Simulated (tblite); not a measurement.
## BiB2P: one setting at a time in tblite

Simulated with tblite 0.8.0. This is a test of settings. The cell was built from a prototype and was relaxed with r2SCAN in plane waves (unnamed code). It may be hypothetical. All runs are without spin polarisation.

It is trigonal, R3m (No. 160); a = 3.545 Å, c = 17.534 Å in the conventional setting, 15.90 Å³ an atom. P has 4 B at 1.92–2.13 Å; Bi has 4 B at 2.25–2.39 Å and 6 Bi at 3.54 Å; B has 3 P at 2.13 Å and 1 Bi at 2.39 Å; B has 1 P at 1.92 Å and 3 Bi at 2.25 Å.

The base run uses GFN2-xTB on a cluster of 108 atoms.

```python
import json
from ase import Atoms
from ase.build import make_supercell
from ase.units import Bohr, GPa, Hartree
from tblite.interface import Calculator

atoms = Atoms(['P', 'Bi', 'B', 'B'],
              cell=[[1.772319, 1.023249, 5.844565], [-1.772319, 1.023249, 5.844565], [-0.0, -2.046498, 5.844565]],
              scaled_positions=[[0.002838, 0.002838, 0.002838], [0.499233, 0.499233, 0.499233], [0.635818, 0.635818, 0.635818], [0.112111, 0.112111, 0.112111]],
              pbc=True)
cluster = make_supercell(atoms, [[0, 3, -3], [3, -3, 0], [-1, -1, -1]])
calc = Calculator('GFN2-xTB', cluster.numbers, cluster.positions / Bohr, lattice=cluster.cell[:] / Bohr, periodic=cluster.pbc)
calc.set('temperature', 0.02 / Hartree)
calc.set('max-iter', 150)
res = calc.singlepoint()
levels = res.get('orbital-energies') * Hartree
nv = round(res.get('orbital-occupations').sum() / 2)
cells = len(cluster) // len(atoms)
out = {'energy_per_cell': res.get('energy') * Hartree / cells, 'homo': levels[nv - 1], 'lumo': levels[nv],
       'stress': (-res.get('virial') * Hartree / cluster.get_volume() / GPa).tolist(), 'charges': res.get('charges')[:len(atoms)].tolist(), 'electrons': 2 * nv / cells}
json.dump(out, open('results.json', 'w'))
for key, value in out.items():
    print(key, value)
```

Command: `python run.py`. It took 9.7 s on 1 thread of Arm Neoverse V1 (shared host), peak memory 0.14 GiB.

It converged with a gap of 1.25 eV and a pressure of -1.32 GPa (positive in compression). xTB was fitted to molecules, so gaps, charges and pressures of solids can be far off.

Each further run moved one setting: temperature (electronic temperature in eV); mixer-damping (damping of the charge mixer); charge (charge of the whole cluster); cluster (size of the cluster in conventional cells). Changes are from the base run, which isn't itself converged in every setting; energies of another Hamiltonian, functional, basis or charge aren't compared, and those at a high electronic temperature are mostly its entropy term.

```
                          setting  how it ended  gap change (eV)  energy change (meV/atom)  pressure change (GPa)  time (s)
              temperature = 0.001     converged             0.00                       0.0                   0.00       9.4
              mixer-damping = 0.7     converged             0.00                       0.0                   0.00       9.5
              mixer-damping = 0.1     converged             0.00                       0.0                   0.00       9.7
  charge = -2.0 (poor on purpose)     converged                –                         –                      –        11
cluster = 1x1x1 (poor on purpose)     converged            -0.19                    4269.7                  36.84       1.9
```

temperature = 0.001 changes nothing that matters here. mixer-damping = 0.7 changes nothing that matters here. mixer-damping = 0.1 changes nothing that matters here.

Spin-orbit coupling is left out; in compounds of Pb, Bi, Tl or Hg it can lower a gap by up to about 1 eV, split its edges or invert the bands.
